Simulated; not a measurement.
# TaSn2: what a guessed cell relaxes into, part 2 of 2

The task: take a trial cell of TaSn2 to zero force and stress.

DFT PBE, scalar-relativistic, plane waves, PAW. Earlier steps stand in the parts before.

### 4 Final relaxation

The end of the coarse run is made exact in the group found at a tolerance of 0.06 Å and reduced to its primitive cell.

input.yaml

```yaml
crystal:
  lattice:
    - [0.0, 3.4125990135, 3.4125990135]
    - [3.4125990135, 0.0, 3.4125990135]
    - [3.4125990135, 3.4125990135, 0.0]
  atoms:
    - { symbol: Ta, position: [0.0, 0.0, 0.0] }
    - { symbol: Sn, position: [0.5, 0.5, 0.5] }
    - { symbol: Sn, position: [0.75, 0.75, 0.75] }
basis:
  ecutwfc: 420
kpoints:
  mp_grid: { grid: [12, 12, 12] }
hamiltonian:
  xc: pbe
scf:
  occupations: { method: gaussian, width: 0.1 }
output:
  forces: true
  stress: true
  eigenvalues: true
  write_density: true
  write_potential: true
  elf: true
  volumetric_format: npy
relax:
  adjacent_minimum: "off"
  f_tol: 0.01
  max_steps: 80
  cell: { stress_tol: 0.05 }
```

The run is started by

```bash
> dft run input.yaml --threads 1 --pin off --max-ram 2560MiB --backend cpu --events-out ev --progress --plain --runs-dir out
```

Log:

```text
Warning: RAYON_NUM_THREADS=1 ignored (pool sized by the plan → 1); use --threads N
Engine: dft, aarch64-unknown-linux-gnu
Pseudopotentials: kind: paw
Pseudopotential: Ta, paw, valence charge 13, recommended cutoff 420 eV (normal), Ta.paw
Pseudopotential: Sn, paw, valence charge 14, recommended cutoff 420 eV (normal), Sn.paw
Functional definition: PBE
  parameter kappa = 0.804
  parameter beta = 0.06672455060314922
  exchange = pbe_x(kappa = kappa, mu = beta*pi^2/3)
  correlation = pbe_c(beta = beta)
Crystal: 3 atoms, lattice volume = 79.485 Å³
Basis set: ecut = 420 eV, 1471 PW (Γ), exchange–correlation on 72×72×72 points (8 copies of the dense FFT grid, shifted against one another)
Bands: 25, of which v1, the nominal top of the filled ones, is band 21 counted from 1 (20 counted from 0)
Symmetry: 24 space group operations
Space group: F-43m (ITA 216), of the structure as read, at distance tolerance 4.3e-5 Å
k-points: 72 of 1728 (time reversal used)
Non-local potential: Ta, projectors of the file, l = 0: 3, l = 1: 2, l = 2: 2, l = 3: 1
Non-local potential: Sn, projectors of the file, l = 0: 2, l = 1: 2, l = 2: 2, l = 3: 2
PAW form: soft (Blöchl's): semilocal exchange-correlation on the pseudo side does not see the compensation charge
PAW one-centre angular grid: Ta, 590 points (default); XC on 64 Gauss nodes
PAW one-centre angular grid: Sn, 590 points (default); XC on 64 Gauss nodes
Initial density: superposition of atomic densities (neutral atoms: chi_scale 0, normalization atom), corrected by the library's trained network
Initial wavefunctions: pseudopotential atomic-orbital guess
Functional: x = pbe(κ = 0.804, μ = 0.2195149727645171), c = pbe(β = 0.06672455060314922)
SCF iter   1: F=—  HF=-21977.751110 eV  |F-HF|=—  |Δ(HF+E_count)|=         —  Δρ=2.04e-3  dr2=2.42e-3  ethr=1.77e-3  ⟨swp⟩=6.0  Hψ=8070  notcnv=0
preconditioner: auto → LDOS  [metal: Δε(μ)=0.012 eV  Ē_g=16.003 eV  σ=0.100 eV  W_gap=0.07  n_scr=14 (ndim 8)  ℏωp=23.9 eV  f_vac=0.015  D(μ)=5.15/eV (n_scr^D=58)  β→1.0]
SCF iter   2: F=—  HF=-21977.752502 eV  |F-HF|=—  |Δ(HF+E_count)|=   1.39e-3  Δρ=6.10e-4  dr2=3.80e-4  ethr=5.91e-6  ⟨swp⟩=2.0  Hψ=3823  notcnv=0
SCF iter   3: F=—  HF=-21977.752493 eV  |F-HF|=—  |Δ(HF+E_count)|=   8.93e-6  Δρ=2.58e-4  dr2=5.52e-5  ethr=9.27e-7  ⟨swp⟩=2.8  Hψ=3239  notcnv=0
SCF iter   4: F=—  HF=-21977.752490 eV  |F-HF|=—  |Δ(HF+E_count)|=   2.44e-6  Δρ=1.13e-4  dr2=1.19e-5  ethr=1.35e-7  ⟨swp⟩=2.0  Hψ=3222  notcnv=0
SCF iter   5: F=—  HF=-21977.752487 eV  |F-HF|=—  |Δ(HF+E_count)|=   3.24e-6  Δρ=3.38e-5  dr2=8.30e-7  ethr=2.91e-8  ⟨swp⟩=2.0  Hψ=2731  notcnv=0
SCF iter   6: F=—  HF=-21977.752487 eV  |F-HF|=—  |Δ(HF+E_count)|=   4.47e-8  Δρ=1.40e-5  dr2=3.43e-7  ethr=2.02e-9  ⟨swp⟩=2.7  Hψ=3199  notcnv=0
SCF iter   7: F=-21977.752487 eV  HF=-21977.752487 eV  |F-HF|=1.50e-9  |Δ(HF+E_count)|=   4.40e-8  Δρ=2.60e-6  dr2=6.17e-9  ethr=2.44e-10  ⟨swp⟩=7.8  Hψ=11044  notcnv=0
SCF 1 converged in 7 iterations: F = -21977.752487 eV  dr2 = 6.17e-9
relax step   1: F+E_penalty+E_count = -21977.75248712 eV  Δ(F+E_penalty+E_count) = +0.000e0 eV  max|allowed force component| = 2.591e-16 eV/Å  Δτ_max = 0.0000 Å  P = -0.559 GPa  Ω = 79.485 Å³  (7 SCF iters, dr2 threshold 1.00e-7 eV, accepted)
Crystal: 3 atoms, lattice volume = 78.334 Å³
Initial density: handed on by an earlier stage of this run
Initial wavefunctions: those handed on with the density
iter 1 solved again at ethr=6.85e-6 eV; its pass at ethr=3.10e-3 eV (dr2=2.81e-3 eV) is discarded
SCF iter   1: F=—  HF=-21977.753567 eV  |F-HF|=—  |Δ(HF+E_count)|=         —  Δρ=1.16e-3  dr2=2.99e-3  ethr=6.85e-6  ⟨swp⟩=2.0  Hψ=9618  notcnv=0
preconditioner: auto → LDOS  [metal: Δε(μ)=0.014 eV  Ē_g=16.034 eV  σ=0.100 eV  W_gap=0.08  n_scr=14 (ndim 8)  ℏωp=24.1 eV  f_vac=0.010  D(μ)=5.18/eV (n_scr^D=58)  β→1.0]
SCF iter   2: F=—  HF=-21977.753039 eV  |F-HF|=—  |Δ(HF+E_count)|=   5.28e-4  Δρ=3.59e-4  dr2=1.30e-4  ethr=6.85e-6  ⟨swp⟩=2.0  Hψ=2100  notcnv=0
SCF iter   3: F=—  HF=-21977.753052 eV  |F-HF|=—  |Δ(HF+E_count)|=   1.24e-5  Δρ=2.25e-4  dr2=7.70e-5  ethr=3.18e-7  ⟨swp⟩=2.0  Hψ=2962  notcnv=0
SCF iter   4: F=—  HF=-21977.753036 eV  |F-HF|=—  |Δ(HF+E_count)|=   1.55e-5  Δρ=7.03e-5  dr2=4.96e-6  ethr=1.88e-7  ⟨swp⟩=2.0  Hψ=2988  notcnv=0
SCF iter   5: F=—  HF=-21977.753036 eV  |F-HF|=—  |Δ(HF+E_count)|=   5.88e-7  Δρ=1.77e-5  dr2=3.02e-7  ethr=1.21e-8  ⟨swp⟩=2.0  Hψ=3004  notcnv=0
SCF iter   6: F=-21977.753036 eV  HF=-21977.753036 eV  |F-HF|=6.78e-9  |Δ(HF+E_count)|=   1.04e-9  Δρ=3.67e-6  dr2=1.38e-8  ethr=7.32e-10  ⟨swp⟩=10.7  Hψ=12744  notcnv=0
SCF 2 converged in 6 iterations: F = -21977.753036 eV  dr2 = 1.38e-8
relax step   2: F+E_penalty+E_count = -21977.75303553 eV  Δ(F+E_penalty+E_count) = -5.484e-4 eV  max|allowed force component| = 1.045e-16 eV/Å  Δτ_max = 0.0000 Å  P = +0.498 GPa  Ω = 78.334 Å³  energy of the carried Pulay correction = +2.811e-4 eV  (6 SCF iters, dr2 threshold 3.00e-7 eV, accepted)
Crystal: 3 atoms, lattice volume = 78.873 Å³
iter 1 solved again at ethr=1.48e-6 eV; its pass at ethr=3.10e-3 eV (dr2=6.07e-4 eV) is discarded
SCF iter   1: F=—  HF=-21977.753844 eV  |F-HF|=—  |Δ(HF+E_count)|=         —  Δρ=5.51e-4  dr2=6.86e-4  ethr=1.48e-6  ⟨swp⟩=2.0  Hψ=9539  notcnv=0
preconditioner: auto → LDOS  [metal: Δε(μ)=0.004 eV  Ē_g=16.043 eV  σ=0.100 eV  W_gap=0.02  n_scr=14 (ndim 8)  ℏωp=24.0 eV  f_vac=0.012  D(μ)=5.12/eV (n_scr^D=58)  β→1.0]
SCF iter   2: F=—  HF=-21977.753725 eV  |F-HF|=—  |Δ(HF+E_count)|=   1.20e-4  Δρ=1.70e-4  dr2=2.93e-5  ethr=1.48e-6  ⟨swp⟩=2.0  Hψ=2118  notcnv=0
SCF iter   3: F=—  HF=-21977.753728 eV  |F-HF|=—  |Δ(HF+E_count)|=   3.41e-6  Δρ=1.10e-4  dr2=1.82e-5  ethr=7.16e-8  ⟨swp⟩=2.0  Hψ=2980  notcnv=0
SCF iter   4: F=—  HF=-21977.753724 eV  |F-HF|=—  |Δ(HF+E_count)|=   3.84e-6  Δρ=3.33e-5  dr2=1.14e-6  ethr=4.44e-8  ⟨swp⟩=2.0  Hψ=2987  notcnv=0
SCF iter   5: F=-21977.753724 eV  HF=-21977.753724 eV  |F-HF|=2.46e-8  |Δ(HF+E_count)|=   1.03e-7  Δρ=8.18e-6  dr2=6.60e-8  ethr=7.32e-10  ⟨swp⟩=11.4  Hψ=13911  notcnv=0
SCF 3 converged in 5 iterations: F = -21977.753724 eV  dr2 = 6.60e-8
relax step   3: F+E_penalty+E_count = -21977.75372420 eV  Δ(F+E_penalty+E_count) = -6.887e-4 eV  max|allowed force component| = 7.748e-17 eV/Å  Δτ_max = 0.0000 Å  P = -0.007 GPa  Ω = 78.873 Å³  energy of the carried Pulay correction = +1.491e-4 eV  (5 SCF iters, dr2 threshold 3.00e-7 eV, accepted)
Initial wavefunctions: pseudopotential atomic-orbital guess (no wavefunctions were taken with the density)
iter 1 solved again at ethr=6.33e-8 eV; its pass at ethr=3.10e-3 eV (dr2=2.60e-5 eV) is discarded
SCF iter   1: F=—  HF=-21977.753574 eV  |F-HF|=—  |Δ(HF+E_count)|=         —  Δρ=1.30e-5  dr2=8.04e-8  ethr=6.33e-8  ⟨swp⟩=3.7  Hψ=13448  notcnv=0
preconditioner: auto → LDOS  [metal: Δε(μ)=0.007 eV  Ē_g=16.032 eV  σ=0.100 eV  W_gap=0.04  n_scr=14 (ndim 8)  ℏωp=24.0 eV  f_vac=0.011  D(μ)=5.15/eV (n_scr^D=58)  β→1.0]
SCF iter   2: F=—  HF=-21977.753577 eV  |F-HF|=—  |Δ(HF+E_count)|=   3.08e-6  Δρ=4.98e-6  dr2=1.70e-8  ethr=1.96e-10  ⟨swp⟩=2.2  Hψ=3095  notcnv=0
SCF iter   3: F=—  HF=-21977.753577 eV  |F-HF|=—  |Δ(HF+E_count)|=   3.74e-9  Δρ=2.73e-6  dr2=8.44e-9  ethr=4.15e-11  ⟨swp⟩=2.0  Hψ=2987  notcnv=0
SCF iter   4: F=—  HF=-21977.753577 eV  |F-HF|=—  |Δ(HF+E_count)|=   1.84e-9  Δρ=8.54e-7  dr2=7.72e-10  ethr=2.06e-11  ⟨swp⟩=2.8  Hψ=3062  notcnv=0
SCF iter   5: F=—  HF=-21977.753577 eV  |F-HF|=—  |Δ(HF+E_count)|=  5.46e-11  Δρ=1.97e-7  dr2=7.27e-11  ethr=1.88e-12  ⟨swp⟩=2.0  Hψ=2142  notcnv=0
SCF iter   6: F=-21977.753577 eV  HF=-21977.753577 eV  |F-HF|=3.64e-12  |Δ(HF+E_count)|=  1.09e-11  Δρ=2.73e-8  dr2=8.52e-13  ethr=1.00e-12  ⟨swp⟩=6.2  Hψ=7631  notcnv=0
SCF 4 converged in 6 iterations: F = -21977.753577 eV  dr2 = 8.52e-13
relax step   4: F+E_penalty+E_count = -21977.75357696 eV  Δ(F+E_penalty+E_count) = +1.472e-4 eV  max|allowed force component| = 8.442e-17 eV/Å  Δτ_max = 0.0000 Å  P = -0.007 GPa  Ω = 78.873 Å³  stress off target by 7.00e-3 GPa  SCF on the basis re-selected at this cell (its energy is not comparable with the rows above)  (6 SCF iters)
basis re-selected at this cell: Δ(F+E_penalty+E_count) = +1.472e-4 eV, ΔP = -0.000 GPa vs the last step (what re-selecting the basis moved, of the pressure what is left beyond the Pulay correction that the steps carried, after the strain that the cell walked since its last selection, with what the two solves' SCF thresholds leave and, on support functions, any second-order correction that the steps lacked; it is no measure of the basis error at this ecutwfc). This SCF's stress stands 7.00e-3 GPa from its target on what of the cell is left free (relax.cell.stress_tol is 5.00e-2 GPa) and its largest allowed force component is 8.44e-17 eV/Å (relax.f_tol is 1.00e-2 eV/Å): within both
SCF converged after 6 iterations
Free energy (F): -21977.753577 eV
Harris-Foulkes:  -21977.753577 eV  (|F-HF|=3.64e-12)
Internal energy: -21977.727844 eV  (E = F + TS)
E sigma→0 (E₀):  -21977.740710 eV
Entropy (-TS):   -0.025733 eV (-8.578 meV/atom)
Fermi energy:    11.604577 eV
--- Per-component energies (eV) ---
  E_band       = -345.297200
  E_kinetic    = 737.449918
  E_local      = -2651.330089  (includes V_loc(G=0)·N_el)
  E_nonlocal   = -49.472230
  E_hartree    = 1418.763233
  E_xc         = -980.819497
  E_vxc        = -392.841244  (∫ρ·V_xc dr)
  E_paw        = -16671.322597  (= ΣΔE_a)
  E_vpaw       = -826.630173  (= ΣTr[D̂ρ^β])
  E_aug_tail   = 0.000150  (compensation charges beyond the density's cutoff)
  E_ewald      = -3780.996732
  E_smearing   = -0.025733  (= −TS)
  E_closure    = 0.000000  (closes the sum)
  Σ components = -21977.753577   (vs F -21977.753577, Δ=0.00e0)
--- Forces (eV/Å), atoms counted from 1 ---
  atom   1  Ta     0.00000000     0.00000000     0.00000000
  atom   2  Sn     0.00000000    -0.00000000     0.00000000
  atom   3  Sn    -0.00000000    -0.00000000    -0.00000000
  max |Σ_I F_I| component: 1.08e-16 eV/Å
--- Stress (GPa, compression-positive) ---
       -0.006998      -0.000000      -0.000000
       -0.000000      -0.006998       0.000000
       -0.000000       0.000000      -0.006998
  P = ⅓ Tr σ = -0.0070 GPa (-0.070 kbar)
--- Band table (eV; the first three rows and the last of 72) ---
  k-point 0: bands = ["-56.8266", "-23.2962", "-23.2962", "-23.2962", "-9.9557", "-9.9557", "-9.9557", "-9.9313", "-9.9313", "-9.4896", "-9.4896", "-9.4896", "-9.4561", "-9.4561", "0.8017", "9.4066", "9.4066", "9.4066", "9.4939", "11.5339", "11.5339", "11.7293", "11.7293", "11.7293", "14.0188"]
  k-point 1: bands = ["-56.8266", "-23.2964", "-23.2962", "-23.2962", "-9.9575", "-9.9575", "-9.9553", "-9.9291", "-9.9291", "-9.4907", "-9.4897", "-9.4897", "-9.4558", "-9.4558", "0.8696", "8.5555", "9.3641", "9.3641", "9.9837", "11.1730", "11.1730", "11.9496", "12.2489", "12.2489", "14.2110"]
  k-point 2: bands = ["-56.8266", "-23.2971", "-23.2963", "-23.2963", "-9.9613", "-9.9613", "-9.9541", "-9.9243", "-9.9243", "-9.4937", "-9.4896", "-9.4896", "-9.4554", "-9.4554", "1.0706", "7.5479", "9.2265", "9.2265", "10.0325", "10.9611", "10.9611", "12.5649", "12.9255", "12.9255", "14.4162"]
  k-point 71: bands = ["-56.8265", "-23.2988", "-23.2983", "-23.2974", "-9.9848", "-9.9840", "-9.9249", "-9.9069", "-9.9053", "-9.5316", "-9.4959", "-9.4789", "-9.4540", "-9.4407", "3.6967", "3.7991", "7.0280", "8.0464", "10.8705", "11.3078", "11.6502", "11.9288", "12.8203", "14.1377", "15.2509"]
--- Relaxed structure (3 steps of the walk, 3 accepted, 1 SCFs on fresh bases) ---
  F+E_penalty+E_count = -21977.75357696 eV   max|allowed force component| = 8.442e-17 eV/Å   (the final SCF, on the basis selected at the relaxed cell)
  cell:  # Å, volume = 78.8728 Å³
    - [-2.5476860164477955e-34, 3.403812912103803, 3.403812912103803]
    - [3.403812912103803, 2.0254103830759967e-33, 3.403812912103803]
    - [3.403812912103803, 3.403812912103803, 5.350140634540369e-34]
  atoms:
    - { symbol: Ta, position: [-4.287558460299578e-34, 5.290862816640247e-34, 2.516099206135584e-34] }
    - { symbol: Sn, position: [0.5, 0.5, 0.5] }
    - { symbol: Sn, position: [0.7500000000000001, 0.7500000000000001, 0.7500000000000001] }
```

It took 71 s on 1 thread of Arm Neoverse V1, shared host; peak memory 0.41 GiB.

The steps of the relaxation:

| step | E - E(step 1) (eV/cell) | largest force component (eV/Å) | pressure (GPa) | volume (Å³) |
| --- | --- | --- | --- | --- |
| 1 | 0.0000 | 0.0000 | -0.56 | 79.49 |
| 2 | -0.0005 | 0.0000 | 0.50 | 78.33 |
| 3 | -0.0012 | 0.0000 | -0.01 | 78.87 |
| 4 | -0.0011 | 0.0000 | -0.01 | 78.87 |

Step 1 is the start. Step 4 repeats the geometry before it on a plane-wave basis chosen anew for that cell, so its energy need not be comparable with the rows above.

Lengths and angles in the start's conventional setting:

|  | before | after | change |
| --- | --- | --- | --- |
| a (Å) | 6.825 | 6.808 | -0.3 % |
| b (Å) | 6.825 | 6.808 | -0.3 % |
| c (Å) | 6.825 | 6.808 | -0.3 % |
| volume (Å³/atom) | 26.50 | 26.29 | -0.8 % |
| shortest distance (Å) | 2.955 | 2.948 | -0.3 % |
| space group (0.01 Å) | F-43m | F-43m | same |

The run keeps the 24 symmetry operations of the start, so it could not have lowered the symmetry.

The maps below are laid out on this run's own conventional cell (a, b, c = 6.808, 6.808, 6.808 Å).

Density in a lattice plane of the grid's cell (edges 6.81 and 6.81 Å, at 0.000 of the third edge), which holds Ta and Sn.

Ten even steps from '0' (0.10 e/Å³) to '9' (15.60 e/Å³):
```
221000000014641000000012
110000000001110000000001
000000000000000000000000
000000000000000000000000
000000000000000000000000
000000000000000000000000
000000000000000000000000
110000000001110000000001
641000000012221000000014
972000000022122000000027
641000000012221000000014
110000000001110000000001
000000000000000000000000
000000000000000000000000
000000000000000000000000
000000000000000000000000
000000000000000000000000
110000000001110000000001
221000000014641000000012
122000000027972000000022
```
Columns run along the first of these edges and rows up along the second, over one cell in 24 and 20 even steps from the bottom left corner. Atoms in the plane (fractional): Ta at (0.00, 0.00), Ta at (0.50, 0.50), Sn at (0.00, 0.50), Sn at (0.50, 0.00).

ELF in the same plane.

Ten even steps from '0' (0.00) to '9' (0.72):
```
589523454420002445432598
986323444443234444432368
332344444444444444444323
223444334455555443344432
444443334444444443334444
555443344432223444334455
444444444323332344444444
234444432368986323444443
002445432598589523454420
001445432694049623454410
002445432598589523454420
234444432368986323444443
444444444323332344444444
555443344432223444334455
444443334444444443334444
223444334455555443344432
332344444444444444444323
986323444443234444432368
589523454420002445432598
049623454410001445432694
```
Columns run along the first of these edges and rows up along the second, over one cell in 24 and 20 even steps from the bottom left corner. Atoms in the plane (fractional): Ta at (0.00, 0.00), Ta at (0.50, 0.50), Sn at (0.00, 0.50), Sn at (0.50, 0.00).

Both are smooth fields of the valence electrons: close to the nuclei they are not physical.

Maxima of ELF outside the ion cores: 0.60 on the Sn–Ta line, 1.4 Å from Sn.

### 5 A further run, with the input changed

input.yaml, as its differences from that of step 4:

```diff
@@ -6,3 +6,3 @@
   atoms:
-    - { symbol: Ta, position: [0.0, 0.0, 0.0] }
+    - { symbol: Ta, position: [0.0, 0.0, 0.0], spin: 2.0 }
     - { symbol: Sn, position: [0.5, 0.5, 0.5] }
@@ -17,10 +17,7 @@
   occupations: { method: gaussian, width: 0.1 }
+  max_iter: 50
 output:
   forces: true
+  eigenvalues: true
   stress: true
-  eigenvalues: true
-  write_density: true
-  write_potential: true
-  elf: true
-  volumetric_format: npy
 relax:
```

The run is started by

```bash
> dft run input.yaml --threads 1 --pin off --max-ram 2560MiB --backend cpu --events-out ev --progress --plain --runs-dir out
```

Log:

```text
Error: inconsistent input (magnetization.spin_polarized): false but per-atom `spin:`, `per_species`, `initial_magnetization`, `magnetic_field`, or `spin_locking` is set
```

Wall time 0.03 s (1 thread of Arm Neoverse V1, shared host); peak memory 0.031 GiB.

### 6 Reading the log

Nothing was computed: the input was turned down at the start. Its message: «inconsistent input (magnetization.spin_polarized): false but per-atom `spin:`, `per_species`, `initial_magnetization`, `magnetic_field`, or `spin_locking` is set»

The atoms carry spins in the input while the run has one spin channel.

What to do: make the spin settings agree.

### 7 What came out

What follows sums up all 2 parts. Changes of volume or cell count from the first structure of part 1.

| quantity | value |
| --- | --- |
| symmetry at the end (tolerance 0.05 Å) | space group F-43m (No. 216) |
| conventional cell | a = 6.808 Å, b = 6.808 Å, c = 6.808 Å, α = 90.00°, β = 90.00°, γ = 90.00° |
| volume | 26.29 Å³/atom |
| energy over the elements, grey Sn | +0.98 eV/atom |
| gap on the mesh | none (metal) |

In words: The space group F-43m (No. 216) is kept, and the volume per atom grows by 3.6 % from the first guess. The formation energy is positive, so the separate elements lie lower. No finished test with a distortion of lower symmetry is shown, so the end may be a saddle point. The runs treat Ta without spin-orbit coupling.
